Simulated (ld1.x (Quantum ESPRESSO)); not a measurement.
**An RRKJ potential for rubidium, from input to tests**

Do these settings give a usable potential? It is generated, then checked for transferability, scattering, ghosts and hardness.

Method: ld1.x (Quantum ESPRESSO) 7.5, PBE, scalar-relativistic.

## (1) Starting point

Typed settings, in words:

```
element                        : rubidium (Rb, Z = 37)
type                           : norm-conserving RRKJ (Kleinman–Bylander form)
frozen core                    : [Ar] 3d10
valence charge                 : 9
reference configuration        : 4s2 4p6 5s1 5p0
partial waves                  : 4s (bound): rc 1.60 bohr; 4d channel at 0.4 Ry: rc 1.65 bohr; 4p (bound): rc 1.90 bohr
occupied shells without a wave : 5s
local potential                : the p channel
core correction                : a·sin(br)/r model core inside 1.00 bohr
```

The outer shells as boxes (Hund's rule for the drawing; the calculation is spin-unpolarised):

```
[Ar] core
3d [↑↓][↑↓][↑↓][↑↓][↑↓]
4s [↑↓]
4p [↑↓][↑↓][↑↓]
5s [↑ ]
5p [  ][  ][  ]
```

## (2) Generating the potential

Rb.in

```
 &input
   title='Rb', zed=37., rel=1, dft='PBE', iswitch=3,
   config='[Kr] 4d-2 5s1 5p0',
   nld=3, rlderiv=2.05, eminld=-4.0, emaxld=5.0, deld=0.02
 /
 &inputp
   pseudotype=2, tm=.false., rho0=0.02, lloc=1,
   nlcc=.true., rcore=1.00,
   file_pseudopw='Rb.UPF', file_wfcaegen='ae.wfc', file_wfcncgen='nc.wfc', file_beta='beta', file_chi='chi'
 /
3
4S  1  0   2.00   0.00  1.60  1.60  0.0
4D  3  2  -2.00   0.40  1.65  1.65  0.0
4P  2  1   6.00   0.00  1.90  1.90  0.0
 &test
   configts(1)='4s2 4p6 5s1 5p0'
 /
```

Run with:

```bash
$ ld1.x < Rb.in > Rb.out
```

What the program wrote to Rb.out (without the banner and most projector matrices):

```text
     Program LD1 v.7.5
     --------------------------- All-electron run ----------------------------

     Rb
     scalar relativistic calculation

     atomic number is 37.00
     dft =PBE   lsd =0 sic =0 latt =0  beta=0.20 tr2=1.0E-14
     Exchange-correlation= PBE
                           (   1   4   3   4   0   0   0)
     mesh =1219 r(mesh) = 100.89517 a.u. xmin = -7.00 dx = 0.01250
     1 Ry =  13.60569312 eV, c = 137.03599908

     n l     nl                  e(Ry)          e(Ha)          e(eV)
     1 0     1S 1( 2.00)     -1104.9653      -552.4827    -15033.8190
     2 0     2S 1( 2.00)      -147.6027       -73.8014     -2008.2376
     2 1     2P 1( 6.00)      -130.8456       -65.4228     -1780.2446
     3 0     3S 1( 2.00)       -21.9027       -10.9513      -298.0010
     3 1     3P 1( 6.00)       -16.5281        -8.2640      -224.8757
     4 0     4S 1( 2.00)        -2.3441        -1.1720       -31.8931
     4 1     4P 1( 6.00)        -1.1733        -0.5867       -15.9639
     3 2     3D 1(10.00)        -7.6412        -3.8206      -103.9637
     5 0     5S 1( 1.00)        -0.1640        -0.0820        -2.2314
     5 1     5P 1( 0.00)        -0.0550        -0.0275        -0.7488

     final scf error:  3.4E-15 reached in  35 iterations

     Etot =   -5962.397269 Ry,   -2981.198635 Ha,  -81122.547526 eV

     Ekin =    6106.474080 Ry,    3053.237040 Ha,   83082.812402 eV
     Encl =  -14369.272565 Ry,   -7184.636283 Ha, -195503.912926 eV
     Eh   =    2501.730071 Ry,    1250.865036 Ha,   34037.771627 eV
     Exc  =    -201.328856 Ry,    -100.664428 Ha,   -2739.218628 eV

     normalization and overlap integrals

     s(1S/1S) =  1.000000  <r> =   0.0403  <r2> =    0.0022  r(max) =   0.0264
     s(2S/2S) =  1.000000  <r> =   0.1778  <r2> =    0.0373  r(max) =   0.1498
     s(2P/2P) =  1.000000  <r> =   0.1551  <r2> =    0.0294  r(max) =   0.1196
     s(3S/3S) =  1.000000  <r> =   0.5106  <r2> =    0.2994  r(max) =   0.4500
     s(3P/3P) =  1.000000  <r> =   0.5188  <r2> =    0.3145  r(max) =   0.4444
     s(4S/4S) =  1.000000  <r> =   1.4556  <r2> =    2.4173  r(max) =   1.2543
     s(4P/4P) =  1.000000  <r> =   1.7265  <r2> =    3.4651  r(max) =   1.4213
     s(3D/3D) =  1.000000  <r> =   0.5253  <r2> =    0.3382  r(max) =   0.3922
     s(5S/5S) =  1.000000  <r> =   5.2464  <r2> =   31.6785  r(max) =   4.3780
     s(5P/5P) =  1.000000  <r> =   7.6044  <r2> =   66.9191  r(max) =   6.2126

     ------------------------ End of All-electron run ------------------------

     --------------------- Generating NC pseudopotential ---------------------

      Generating local pot.: lloc=1, matching radius rcloc =   1.9000

      Computing core charge for nlcc:

       r > 1.00 : true rho core
       r < 1.00 : rho core = a sin(br)/r    a=   9.18  b=   2.72

      Integrated core pseudo-charge :   5.25

      Wfc   4S  rcut= 1.591  Estimated cut-off energy=       19.18 Ry
      Using 4 Bessel functions for this wfc, rho(0) = 0.020
      This function has    0 nodes for 0 < r <    1.591

      Wfc   4D  rcut= 1.631  Estimated cut-off energy=       85.26 Ry
      This function has    0 nodes for 0 < r <    1.631

     ------------------- End of pseudopotential generation -------------------

     [... the all-electron block is printed once more ...]


     Computing logarithmic derivative in   2.05516
     Message from routine compute phi:
     negative determinant

      ld=  -0.120983 f2ae -0.042578 faenor  0.564293
     Computing logarithmic derivative in   2.05516
     Computing the partial wave expansion
     R is outside the sphere for l=    0 j= 0.00
       no projector for channel:   1
     R is outside the sphere for l=    2 j= 0.00

     ---------------------- Testing the pseudopotential ----------------------

     Rb
     scalar relativistic calculation

     atomic number is 37.00   valence charge is  9.00
     dft =PBE   lsd =0 sic =0 latt =0  beta=0.20 tr2=1.0E-14
     mesh =1219 r(mesh) = 100.89517 xmin = -7.00 dx = 0.01250

     n l     nl             e AE (Ry)        e PS (Ry)    De AE-PS (Ry)
     1 0     4S   1( 2.00)       -2.34410       -2.34410        0.00000
     2 1     4P   1( 6.00)       -1.17332       -1.17333        0.00001
     2 0     5S   1( 1.00)       -0.16400       -0.16434        0.00033
     3 1     5P   1( 0.00)       -0.05503       -0.05527        0.00023

     eps = 8.0E-15  iter = 14

     Etot =   -5962.397269 Ry,   -2981.198635 Ha,  -81122.547526 eV
     Etotps =   -55.381993 Ry,     -27.690997 Ha,    -753.510403 eV

     Ekin =      14.338384 Ry,       7.169192 Ha,     195.083659 eV
     Encl =     -93.011154 Ry,     -46.505577 Ha,   -1265.481217 eV
     Ehrt =      38.493762 Ry,      19.246881 Ha,     523.734319 eV
     Ecxc =     -15.379646 Ry,      -7.689823 Ha,    -209.250747 eV
     (Ecc =      -6.781631 Ry,      -3.390816 Ha,     -92.268793 eV)
     Epseu=       0.176660 Ry,       0.088330 Ha,       2.403583 eV

     ---------------------- End of pseudopotential test ----------------------
```

Wall time 2.1 s (1 thread of Neoverse-V1, shared host). This counts the later configuration tests of the new file too.

All-electron and pseudo partial waves u(r) = r·R(r), from the program's wave files:

```csv
r (bohr),4p AE,4p PS
0.095,0.2506,0.0080
0.190,-0.0102,0.0319
0.285,-0.3083,0.0709
0.380,-0.4038,0.1238
0.475,-0.3250,0.1891
0.570,-0.1519,0.2645
0.665,0.0530,0.3476
0.760,0.2520,0.4349
0.855,0.4262,0.5227
0.950,0.5683,0.6068
1.045,0.6774,0.6826
1.140,0.7557,0.7460
1.235,0.8068,0.7938
1.330,0.8346,0.8243
1.425,0.8434,0.8373
1.520,0.8370,0.8343
1.615,0.8190,0.8181
1.710,0.7923,0.7921
1.805,0.7594,0.7594
1.900,0.7224,0.7224
1.995,0.6828,0.6828
2.090,0.6421,0.6421
2.185,0.6010,0.6010
2.280,0.5605,0.5605
2.375,0.5210,0.5210
2.470,0.4830,0.4830
```

## (3) Configuration tests

Rb.test.in

```
 &input
   title='Rb', zed=37., rel=1, dft='PBE', iswitch=2,
   config='[Kr] 4d-2 5s1 5p0'
 /
 &test
   file_pseudo='Rb.UPF', nconf=6,
   configts(1)='4s2 4p6 5s1 5p0',
   configts(2)='4s2 4p6 5s0 5p0',
   configts(3)='4s2 4p6 5s0.5 5p0',
   configts(4)='4s2 4p6 5s0 5p1',
   configts(5)='4s1 4p6 5s1 5p0',
   configts(6)='4s2 4p5 5s1 5p0'
 /
```

Run with:

```bash
$ ld1.x < Rb.test.in > Rb.test.out
```

Rb.test.out, the pseudopotential blocks:

```text
     ---------------------- Testing the pseudopotential ----------------------

     Rb
     scalar relativistic calculation

     atomic number is 37.00   valence charge is  9.00
     dft =PBE   lsd =0 sic =0 latt =0  beta=0.20 tr2=1.0E-14
     mesh =1219 r(mesh) = 100.89517 xmin = -7.00 dx = 0.01250

     n l     nl             e AE (Ry)        e PS (Ry)    De AE-PS (Ry)
     1 0     4S   1( 2.00)       -2.34410       -2.34410        0.00000
     2 1     4P   1( 6.00)       -1.17332       -1.17333        0.00001
     2 0     5S   1( 1.00)       -0.16400       -0.16434        0.00033
     3 1     5P   1( 0.00)       -0.05503       -0.05527        0.00023

     eps = 2.7E-15  iter = 12

     Etot =   -5962.397269 Ry,   -2981.198635 Ha,  -81122.547526 eV
     Etotps =   -55.381992 Ry,     -27.690996 Ha,    -753.510386 eV

     Ekin =      14.338386 Ry,       7.169193 Ha,     195.083674 eV
     Encl =     -93.011154 Ry,     -46.505577 Ha,   -1265.481213 eV
     Ehrt =      38.493762 Ry,      19.246881 Ha,     523.734315 eV
     Ecxc =     -15.379646 Ry,      -7.689823 Ha,    -209.250747 eV
     (Ecc =      -6.781631 Ry,      -3.390816 Ha,     -92.268793 eV)
     Epseu=       0.176660 Ry,       0.088330 Ha,       2.403583 eV

     ---------------------- End of pseudopotential test ----------------------

     ---------------------- Testing the pseudopotential ----------------------

     Rb
     [...]
     n l     nl             e AE (Ry)        e PS (Ry)    De AE-PS (Ry)
     1 0     4S   1( 2.00)       -2.76580       -2.76948        0.00368
     2 1     4P   1( 6.00)       -1.59127       -1.59539        0.00412
     2 0     5S   1( 0.00)       -0.44447       -0.47828        0.03381  !
     3 1     5P   1( 0.00)       -0.26435       -0.07930       -0.18504  !

     eps = 9.1E-15  iter = 11

     Etot =   -5962.091956 Ry,   -2981.045978 Ha,  -81118.393519 eV
     Etotps =   -55.065670 Ry,     -27.532835 Ha,    -749.206602 eV
     dEtot_ae =       0.305314 Ry
     dEtot_ps =       0.316322 Ry,   Delta E=      -0.011008 Ry

     [...]
     ---------------------- End of pseudopotential test ----------------------

     ---------------------- Testing the pseudopotential ----------------------

     Rb
     [...]
     n l     nl             e AE (Ry)        e PS (Ry)    De AE-PS (Ry)
     1 0     4S   1( 2.00)       -2.53975       -2.54309        0.00335
     2 1     4P   1( 6.00)       -1.36772       -1.37110        0.00338
     2 0     5S   1( 0.50)       -0.30291       -0.31388        0.01096  !
     3 1     5P   1( 0.00)       -0.16522       -0.05097       -0.11426  !

     eps = 1.9E-15  iter = 12

     Etot =   -5962.281266 Ry,   -2981.140633 Ha,  -81120.969215 eV
     Etotps =   -55.263149 Ry,     -27.631575 Ha,    -751.893453 eV
     dEtot_ae =       0.116004 Ry
     dEtot_ps =       0.118842 Ry,   Delta E=      -0.002839 Ry

     [...]
     ---------------------- End of pseudopotential test ----------------------

     ---------------------- Testing the pseudopotential ----------------------

     Rb
     [...]
     n l     nl             e AE (Ry)        e PS (Ry)    De AE-PS (Ry)
     1 0     4S   1( 2.00)       -2.45002       -2.44387       -0.00615  !
     2 1     4P   1( 6.00)       -1.27704       -1.27125       -0.00579  !
     2 0     5S   1( 0.00)       -0.21400       -0.21234       -0.00167
     3 1     5P   1( 1.00)       -0.09887       -0.09295       -0.00592  !

     eps = 7.1E-15  iter = 13

     Etot =   -5962.285541 Ry,   -2981.142770 Ha,  -81121.027377 eV
     Etotps =   -55.267703 Ry,     -27.633852 Ha,    -751.955412 eV
     dEtot_ae =       0.111729 Ry
     dEtot_ps =       0.114289 Ry,   Delta E=      -0.002560 Ry

     [...]
     ---------------------- End of pseudopotential test ----------------------

     ---------------------- Testing the pseudopotential ----------------------

     Rb
     [...]
     n l     nl             e AE (Ry)        e PS (Ry)    De AE-PS (Ry)
     1 0     4S   1( 1.00)       -3.22487       -3.22454       -0.00033
     2 1     4P   1( 6.00)       -2.00050       -2.00129        0.00079
     2 0     5S   1( 1.00)       -0.59803       -0.60390        0.00587  !
     3 1     5P   1( 0.00)       -0.39105       -0.40096        0.00990  !

     eps = 5.9E-15  iter = 13

     Etot =   -5959.623811 Ry,   -2979.811905 Ha,  -81084.812698 eV
     Etotps =   -52.607757 Ry,     -26.303878 Ha,    -715.764991 eV
     dEtot_ae =       2.773459 Ry
     dEtot_ps =       2.774235 Ry,   Delta E=      -0.000777 Ry

     [...]
     ---------------------- End of pseudopotential test ----------------------

     ---------------------- Testing the pseudopotential ----------------------

     Rb
     [...]
     n l     nl             e AE (Ry)        e PS (Ry)    De AE-PS (Ry)
     1 0     4S   1( 2.00)       -3.17097       -3.17207        0.00109
     2 1     4P   1( 5.00)       -1.95590       -1.95737        0.00147
     2 0     5S   1( 1.00)       -0.59325       -0.59926        0.00600  !
     3 1     5P   1( 0.00)       -0.38903       -0.39866        0.00963  !

     eps = 2.9E-15  iter = 12

     Etot =   -5960.843514 Ry,   -2980.421757 Ha,  -81101.407602 eV
     Etotps =   -53.826774 Ry,     -26.913387 Ha,    -732.350572 eV
     dEtot_ae =       1.553756 Ry
     dEtot_ps =       1.555218 Ry,   Delta E=      -0.001462 Ry

     [...]
     ---------------------- End of pseudopotential test ----------------------
```

Excitation and ionisation energies from 4s2 4p6 5s1 5p0, with the error of the potential. The frozen-core shift comes from a second all-electron run, not shown, with the core orbitals held at their reference shape; it is that run's ΔE less the relaxed one.

```tsv
valence configuration	charge	ΔE all-electron (eV)	error AE − PS (meV)	frozen-core shift (meV)
4s2 4p6 5s0 5p0	+1	4.154	-150	+0.1
4s2 4p6 5s0.5 5p0	+0.5	1.578	-39	0.0
4s2 4p6 5s0 5p1	0	1.520	-35	-0.1
4s1 4p6 5s1 5p0	+1	37.735	-11	+16
4s2 4p5 5s1 5p0	+1	21.140	-20	+7.2
```

## (4) Logarithmic derivatives

Taken from the files of the generation run. The phase is arctan(r·u′/u) with u = r·R, unwrapped, with energies in Ry. A pole is an energy at which the radial function vanishes at the test radius. The pseudo phase is shifted by a multiple of π to meet the all-electron one at the reference energy. Levels narrower than the energy grid can be missing from the poles. The last column is the largest difference on the grid between −1 and +1 Ry.

```tsv
channel	radius (bohr)	reference (Ry)	poles AE	poles PS	window around the reference with phases within 0.05 rad (Ry)	largest difference near zero (rad)
s	2.06	-2.34	-1.27	-1.28	below 4.0	0.002
p	2.06	-1.17	0.45	0.41	below 3.3	0.006
d	2.06	0.40	3.34	-2.04, 4.91	-0.4 to 1.2	0.076
```

Phases (rad) along the scan:

```csv
E (Ry),d AE,d PS,p AE,p PS
-4.00,1.319,4.417,1.239,1.238
-3.52,1.300,4.377,1.191,1.189
-3.04,1.278,4.304,1.115,1.113
-2.56,1.250,4.044,0.978,0.975
-2.08,1.212,1.630,0.668,0.664
-1.60,1.159,1.309,-0.141,-0.144
-1.12,1.079,1.172,-0.989,-0.989
-0.64,0.946,1.008,-1.321,-1.322
-0.16,0.688,0.721,-1.469,-1.471
0.32,0.133,0.135,-1.554,-1.558
0.80,-0.637,-0.612,-1.612,-1.618
1.28,-1.092,-1.037,-1.658,-1.667
1.76,-1.307,-1.241,-1.700,-1.712
2.24,-1.425,-1.353,-1.740,-1.759
2.72,-1.502,-1.423,-1.785,-1.813
3.20,-1.557,-1.472,-1.837,-1.883
3.68,-1.601,-1.508,-1.905,-1.986
4.16,-1.640,-1.536,-2.003,-2.159
4.64,-1.677,-1.559,-2.159,-2.503
```

## (5) Plane-wave convergence, by spherical Bessel functions

This step uses the generator's waves and projectors in a separate script. Basis: spherical Bessel functions vanishing at 20 bohr, q² up to the cutoff; potential fixed at the reference.

All-electron valence levels (Ry): 4s -2.3441, 5s -0.1640, 4p -1.1733, 5p -0.0550. The lowest levels of each channel (Ry) by cutoff; the last column sums, over occupied levels, occupation times the distance from the level at 400 Ry. A positive value at high cutoff is not a bound level.

```csv
cutoff (Ry),s #1,s #2,d #1,p #1,p #2,f #1,Σ f·Δε (mRy)
8,-1.8258,-0.1248,0.0046,-1.1265,-0.0524,0.0811,1357.1
15,-2.1957,-0.1503,0.0027,-1.1661,-0.0546,0.0811,354.2
25,-2.3248,-0.1622,0.0023,-1.1713,-0.0547,0.0811,52.7
45,-2.3347,-0.1633,-1.8625,-1.1732,-0.0548,0.0811,21.0
55,-2.3412,-0.1640,-1.9373,-1.1733,-0.0548,0.0811,6.7
60,-2.3427,-0.1642,-2.0176,-1.1733,-0.0548,0.0811,3.2
70,-2.3439,-0.1643,-2.1369,-1.1733,-0.0548,0.0811,0.5
90,-2.3441,-0.1643,-2.1614,-1.1733,-0.0548,0.0811,0.2
400,-2.3441,-0.1643,-2.1867,-1.1733,-0.0548,0.0811,0.0
```

The sum stays within 10 mRy from 55 Ry and within 1 mRy from 70 Ry. The sum leaves out empty levels, which can need more. Ghost test: ghost state, bound below the all-electron valence or empty levels of the same l: d at -29.8 eV.

## (6) Outcome

| quantity | value |
| --- | --- |
| cutoffs for 10 and 1 mRy, occupied levels | 55 Ry and 70 Ry |
| bound ghosts | d at -29.75 eV |
| largest test error (AE − PS) | -150 meV, for 4s2 4p6 5s0 5p0 |
| largest phase difference near zero energy, channels read | 0.076 rad |

What this shows: It has a bound ghost (d), a state that the atom doesn't have, and that rules the file out. The worst unpolarised test, 4s2 4p6 5s0 5p0, is off by 150 meV on 4.2 eV; by total energies transferability rates as poor. Freezing the core alone would shift it much less, so the error comes from the pseudisation. It counts as of middling hardness, with 55 Ry needed at the looser tolerance. The slowest occupied level is 4s: taken alone it needs 70 Ry to come within 1 mRy, against 50 Ry for 5s. Near zero energy the largest phase difference among the channels read is 0.08 rad, in the d channel. The pseudo curves have a pole with no partner nearby in the atom's: d at -2.04 Ry. All of this concerns the isolated atom, not yet a solid.
